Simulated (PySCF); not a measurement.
# CH5FSeSi (SMILES C[SiH](F)[SeH]): MP2/6-31G(d) (spherical functions)

Aim: the vertical singlet–triplet gap of CH5FSeSi at MP2/6-31G* (spherical functions), from 2 runs. Input form: a Python script.

The calculation is run with PySCF 2.14.0.

9 further runs of the same task are left out: 6 that didn't finish, 3 set aside as unsound or not needed.

**1. Starting point**

The species is CH5FSeSi (9 atoms), meant as a singlet with charge 0. SMILES: `C[SiH](F)[SeH]`. The coordinates come from a PBE0-D4/def2-TZVP relaxation. This is one conformer, not always the lowest.

Bond lengths: C1–Si2 1.852 Å, Si2–F3 1.602 Å, Si2–Se4 2.267 Å, C1–H5 1.092 Å, C1–H6 1.092 Å, C1–H7 1.093 Å, Si2–H8 1.482 Å, Se4–H9 1.469 Å. Some angles: C1–Si2–F3 107.7°, C1–Si2–Se4 112.6°, F3–Si2–Se4 110.8°, C1–Si2–H8 113.7°, F3–Si2–H8 107.2°, Se4–Si2–H8 104.7°, Si2–C1–H5 110.4°, Si2–C1–H6 110.8°, Si2–C1–H7 110.2°, Si2–Se4–H9 92.9°.

**2. The energy at MP2/6-31G(d) (spherical functions)**

Input file job.py:

```python
from pyscf import gto, scf, mp

molecule = gto.M(
    atom='''
C        0.022000       0.604500      -1.003100
Si       0.411300      -0.676600       0.276000
F        1.817000      -0.289700       0.939300
Se      -1.205500      -0.851300       1.856100
H       -0.903300       0.352100      -1.524800
H       -0.099000       1.587900      -0.543200
H        0.832300       0.665800      -1.734200
H        0.547800      -2.045000      -0.275300
H       -1.334100       0.606100       1.992200
''',
    verbose=3,
    charge=0,
    max_memory=40,
    basis='6-31g*',
)

myscf = scf.RHF(molecule)
myscf.conv_tol = 1e-08
myscf.max_cycle = 60
myscf.direct_scf_tol = 1e-08
myscf.kernel()

pt = mp.MP2(myscf, frozen=16).run()
e_final = pt.e_tot
print('E(%s) = %.9f' % ('MP2', e_final))
```

Started as:

```console
$ OMP_NUM_THREADS=1 python job.py
```

What it wrote:

```text
converged SCF energy = -2828.77047605375

E(RMP2) = -2829.40662516674  E_corr = -0.636149112996037
E(SCS-RMP2) = -2829.38144754364  E_corr = -0.610971489896278
E(MP2) = -2829.406625167
```

It took 16 s on 1 thread of AMD EPYC 9R14 (Zen 4), shared host; peak memory 0.19 GiB.

**3. The triplet at the same level**

Input file job.py:

```python
from pyscf import gto, mp

mol = gto.M(
    atom='''
C      0.022000     0.604500    -1.003100
Si     0.411300    -0.676600     0.276000
F      1.817000    -0.289700     0.939300
Se    -1.205500    -0.851300     1.856100
H     -0.903300     0.352100    -1.524800
H     -0.099000     1.587900    -0.543200
H      0.832300     0.665800    -1.734200
H      0.547800    -2.045000    -0.275300
H     -1.334100     0.606100     1.992200
''',
    max_memory=40,
    basis='6-31g*',
    verbose=4,
    spin=2,
)

calc0 = mol.UHF()
calc0.direct_scf_tol = 1e-08
calc0.conv_tol = 1e-08
calc0.max_cycle = 60
calc0.kernel()

pt = mp.MP2(calc0, frozen=16).run()
e_final = pt.e_tot
print(f'total energy: {e_final:.8f} hartree')
```

Started as:

```console
$ OMP_NUM_THREADS=1 python job.py
```

What it wrote:

```text
PySCF version 2.14.0

[... 44 lines left out ...]
WARN: HOMO 0.0744725406660667 >= LUMO -0.304608279550982
[... 66 lines left out ...]
converged SCF energy = -2828.57946549217  <S^2> = 2.0185944  2S+1 = 3.0123708
[... 1 line left out ...]
******** <class 'pyscf.mp.ump2.UMP2'> ********
nocc = (np.int64(19), np.int64(17)), nmo = (72, 72)
frozen orbitals 16
E(UMP2) = -2829.19384734869  E_corr = -0.614381856517769
E(SCS-UMP2) = -2829.1687032053  E_corr = -0.589237713124377
E_corr(same-spin) = -0.170792901573398
E_corr(oppo-spin) = -0.44358895494437
total energy: -2829.19384735 hartree
```

Wall time 23 s (1 thread of AMD EPYC 9R14 (Zen 4), shared host); peak memory 0.2 GiB.

**4. What came out**

At MP2/6-31G* (spherical functions), 16 core orbitals frozen:

| quantity | value |
| --- | --- |
| singlet: total energy | -2829.40663 Eh |
| singlet: dipole moment (Hartree–Fock density) | 2.22 D |
| singlet: HOMO energy (Hartree–Fock orbitals) | -9.82 eV |
| singlet: LUMO energy (Hartree–Fock orbitals) | 3.95 eV |
| singlet: HOMO–LUMO gap (Hartree–Fock orbitals) | 13.77 eV |
| singlet: correlation energy (16 core orbitals frozen) | -636.1 mEh |
| triplet: total energy | -2829.19385 Eh |
| triplet: dipole moment (Hartree–Fock density) | 2.19 D |
| triplet: HOMO energy (Hartree–Fock orbitals) (highest over α and β) | -4.16 eV |
| triplet: LUMO energy (Hartree–Fock orbitals) (lowest over α and β) | -0.82 eV |
| triplet: correlation energy (16 core orbitals frozen) | -614.4 mEh |
| triplet: ⟨S²⟩ of the reference determinant | 2.019 |
| vertical energy of the triplet above the singlet | 5.790 eV |

In words: At this shape the triplet lies 5.79 eV (559 kJ/mol) above the singlet. Mulliken charges (singlet) of the mean-field density run from -0.82 on C1 to +1.20 on Si2; they depend strongly on the basis. Mulliken charges (triplet) of the mean-field density run from -0.83 on C1 to +1.18 on Si2; they depend strongly on the basis.
